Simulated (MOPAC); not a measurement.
# GeSiN2H8 (SMILES [SiH3]N[NH][GeH3]) at 5 levels

Aim: a comparison of 5 runs (AM1, MNDO, PM3, PM6-D3H4, PM7) of GeSiN2H8. 

Program for the calculation: MOPAC 23.2.5.

**1. The structure to begin with**

The species is GeSiN2H8 (12 atoms), meant as a singlet with charge 0. As SMILES, `[SiH3]N[NH][GeH3]`. The shape comes from GFN2-xTB, which is rough for such elements, and wasn't checked as a minimum. This is one conformer, not always the lowest.

Bond lengths: Si1–N2 1.725 Å, N2–N3 1.422 Å, N3–Ge4 1.814 Å, Si1–H5 1.474 Å, Si1–H6 1.461 Å, Si1–H7 1.459 Å, N2–H8 1.015 Å, N3–H9 1.015 Å, Ge4–H10 1.511 Å, Ge4–H11 1.493 Å, Ge4–H12 1.490 Å. Some angles: Si1–N2–N3 118.8°, N2–N3–Ge4 117.9°, Si1–N2–H8 118.6°, N3–N2–H8 113.1°, N2–Si1–H5 113.4°, N2–Si1–H6 102.9°, N2–Si1–H7 106.3°, N2–N3–H9 112.4°, Ge4–N3–H9 118.4°, N3–Ge4–H10 114.0°.

**2. Energy and forces at AM1 (run 1)**

calc.mop reads:

```
AM1 DISP GRADIENTS BONDS 1SCF AUX(PRECISION=6) THREADS=1
gradient of GeH8N2Si

Si -0.076670 1 2.126380 1 0.317130 1
N -0.536400 1 0.526230 1 -0.134060 1
N 0.481900 1 -0.435290 1 -0.379040 1
Ge 0.161920 1 -2.153040 1 0.107270 1
H 0.685270 1 2.834320 1 -0.727540 1
H -1.361750 1 2.786000 1 0.538460 1
H 0.754180 1 1.993490 1 1.509430 1
H -1.350800 1 0.403990 1 -0.726640 1
H 0.974730 1 -0.263380 1 -1.249510 1
H -1.043770 1 -2.767420 1 -0.564540 1
H 1.390840 1 -2.912270 1 -0.268490 1
H -0.079450 1 -2.139010 1 1.577530 1
```

On the command line:

```bash
mopac calc.mop
```

calc.out:

```text
MOPAC v23.2.5
AM1 CALCULATION RESULTS
[...]
           Empirical Formula: H8 N2 Si Ge  =    12 atoms
      MOLECULAR POINT GROUP   :   C1
[...]
     SCF FIELD WAS ACHIEVED
[...]
                              SUM =         40.14039 KCAL/MOL = FINAL HEAT OF FORMATION
          TOTAL ENERGY            =       -688.41294 EV
          ELECTRONIC ENERGY       =      -2299.53591 EV
          CORE-CORE REPULSION     =       1611.12298 EV
          COSMO AREA              =        147.21 SQUARE ANGSTROMS
          COSMO VOLUME            =        141.69 CUBIC ANGSTROMS
          GRADIENT NORM           =        173.40386          =       50.05738 PER ATOM
          IONIZATION POTENTIAL    =          9.248915 EV
          HOMO LUMO ENERGIES (EV) =         -9.249  0.876
          NO. OF FILLED LEVELS    =         13
          MOLECULAR WEIGHT        =        136.7521         POINT GROUP:  C1
[...]
 DIPOLE           X         Y         Z       TOTAL
 POINT-CHG.    -0.026    -0.476     0.282     0.554
 HYBRID        -0.374     0.167    -1.713     1.761
 SUM           -0.400    -0.309    -1.431     1.518
[...]
 * JOB ENDED NORMALLY *
[...]
```

Wall time 0.04 s (1 thread of Arm Neoverse N1, shared host).

**3. Energy and forces at MNDO (run 2)**

geh8n2si.mop reads:

```
MNDO 1SCF BONDS DISP GRADIENTS AUX(PRECISION=6) THREADS=1
GeH8N2Si

Si -0.076670 1 2.126380 1 0.317130 1
N -0.536400 1 0.526230 1 -0.134060 1
N 0.481900 1 -0.435290 1 -0.379040 1
Ge 0.161920 1 -2.153040 1 0.107270 1
H 0.685270 1 2.834320 1 -0.727540 1
H -1.361750 1 2.786000 1 0.538460 1
H 0.754180 1 1.993490 1 1.509430 1
H -1.350800 1 0.403990 1 -0.726640 1
H 0.974730 1 -0.263380 1 -1.249510 1
H -1.043770 1 -2.767420 1 -0.564540 1
H 1.390840 1 -2.912270 1 -0.268490 1
H -0.079450 1 -2.139010 1 1.577530 1
```

On the command line:

```bash
mopac geh8n2si.mop
```

geh8n2si.out:

```text
MOPAC v23.2.5
MNDO CALCULATION RESULTS
[...]
           Empirical Formula: H8 N2 Si Ge  =    12 atoms
      MOLECULAR POINT GROUP   :   C1
[...]
     SCF FIELD WAS ACHIEVED
[...]
                              SUM =         19.65093 KCAL/MOL = FINAL HEAT OF FORMATION
          TOTAL ENERGY            =       -695.07529 EV
          ELECTRONIC ENERGY       =      -2307.48114 EV
          CORE-CORE REPULSION     =       1612.40585 EV
          COSMO AREA              =        147.21 SQUARE ANGSTROMS
          COSMO VOLUME            =        141.69 CUBIC ANGSTROMS
          GRADIENT NORM           =        165.98980          =       47.91713 PER ATOM
          IONIZATION POTENTIAL    =          9.674771 EV
          HOMO LUMO ENERGIES (EV) =         -9.675  1.859
          NO. OF FILLED LEVELS    =         13
          MOLECULAR WEIGHT        =        136.7521         POINT GROUP:  C1
[...]
 DIPOLE           X         Y         Z       TOTAL
 POINT-CHG.     0.060    -0.065     0.243     0.259
 HYBRID        -0.345     0.127    -1.661     1.701
 SUM           -0.284     0.062    -1.418     1.448
[...]
 * JOB ENDED NORMALLY *
[...]
```

It took 0.04 s on 1 thread of Arm Neoverse N1, shared host.

Runs 3 to 4 aren't shown in full; the table further down has their settings and results.

**4. Energy and gradient at PM7 (run 5)**

job.mop reads:

```
PM7 1SCF DISP GRADIENTS BONDS AUX(PRECISION=9) THREADS=1
GeH8N2Si, PM7

Si -0.076670 1 2.126380 1 0.317130 1
N -0.536400 1 0.526230 1 -0.134060 1
N 0.481900 1 -0.435290 1 -0.379040 1
Ge 0.161920 1 -2.153040 1 0.107270 1
H 0.685270 1 2.834320 1 -0.727540 1
H -1.361750 1 2.786000 1 0.538460 1
H 0.754180 1 1.993490 1 1.509430 1
H -1.350800 1 0.403990 1 -0.726640 1
H 0.974730 1 -0.263380 1 -1.249510 1
H -1.043770 1 -2.767420 1 -0.564540 1
H 1.390840 1 -2.912270 1 -0.268490 1
H -0.079450 1 -2.139010 1 1.577530 1
```

On the command line:

```bash
mopac job.mop
```

job.out:

```text
MOPAC v23.2.5
PM7 CALCULATION RESULTS
[...]
           Empirical Formula: H8 N2 Si Ge  =    12 atoms
      MOLECULAR POINT GROUP   :   C1
[...]
     SCF FIELD WAS ACHIEVED
[...]
                              SUM =         43.27589 KCAL/MOL = FINAL HEAT OF FORMATION
          TOTAL ENERGY            =       -668.06342 EV
          ELECTRONIC ENERGY       =      -2210.50912 EV
          CORE-CORE REPULSION     =       1542.44569 EV
          COSMO AREA              =        147.21 SQUARE ANGSTROMS
          COSMO VOLUME            =        141.69 CUBIC ANGSTROMS
          GRADIENT NORM           =         93.21025          =       26.90748 PER ATOM
          IONIZATION POTENTIAL    =          8.565689 EV
          HOMO LUMO ENERGIES (EV) =         -8.566 -0.394
          NO. OF FILLED LEVELS    =         13
          MOLECULAR WEIGHT        =        136.7521         POINT GROUP:  C1
[...]
 DIPOLE           X         Y         Z       TOTAL
 POINT-CHG.    -0.146    -1.118     0.216     1.148
 HYBRID        -0.458    -0.350    -1.630     1.729
 SUM           -0.604    -1.468    -1.414     2.126
[...]
 * JOB ENDED NORMALLY *
[...]
```

Wall time 0.04 s (1 thread of Arm Neoverse N1, shared host).

**5. Overview of the runs**

| run | level | heat of formation (kcal/mol) | dipole moment (D) | HOMO energy (eV) | LUMO energy (eV) | wall time |
| --- | --- | --- | --- | --- | --- | --- |
| 1 | AM1 | 40.14 | 1.52 | -9.25 | 0.88 | 0.04 s |
| 2 | MNDO | 19.65 | 1.45 | -9.68 | 1.86 | 0.04 s |
| 3 | PM3 | 47.12 | 1.36 | -8.52 | -0.03 | 0.04 s |
| 4 | PM6-D3H4 | 103.50 | 2.57 | -8.84 | 0.17 | 0.04 s |
| 5 | PM7 | 43.28 | 2.13 | -8.57 | -0.39 | 0.04 s |

**6. What came out**

| quantity | value |
| --- | --- |
| run 5: total energy | -24.55088 Eh |
| run 5: dipole moment | 2.13 D |
| run 5: HOMO energy | -8.57 eV |
| run 5: LUMO energy | -0.39 eV |
| run 5: HOMO–LUMO gap | 8.17 eV |
| run 5: dispersion energy | -1.42 kJ/mol |
| run 5: heat of formation at this unrelaxed shape | 43.3 kcal/mol |
| run 5: largest force on an atom | 2.633 eV/Å |

**Reading.** The dipole moment runs from 1.36 D (PM3) to 2.57 D (PM6-D3H4). The HOMO–LUMO gap runs from 8.17 eV (PM7) to 11.53 eV (MNDO). All runs together took 0.2 s, the longest 0.04 s.
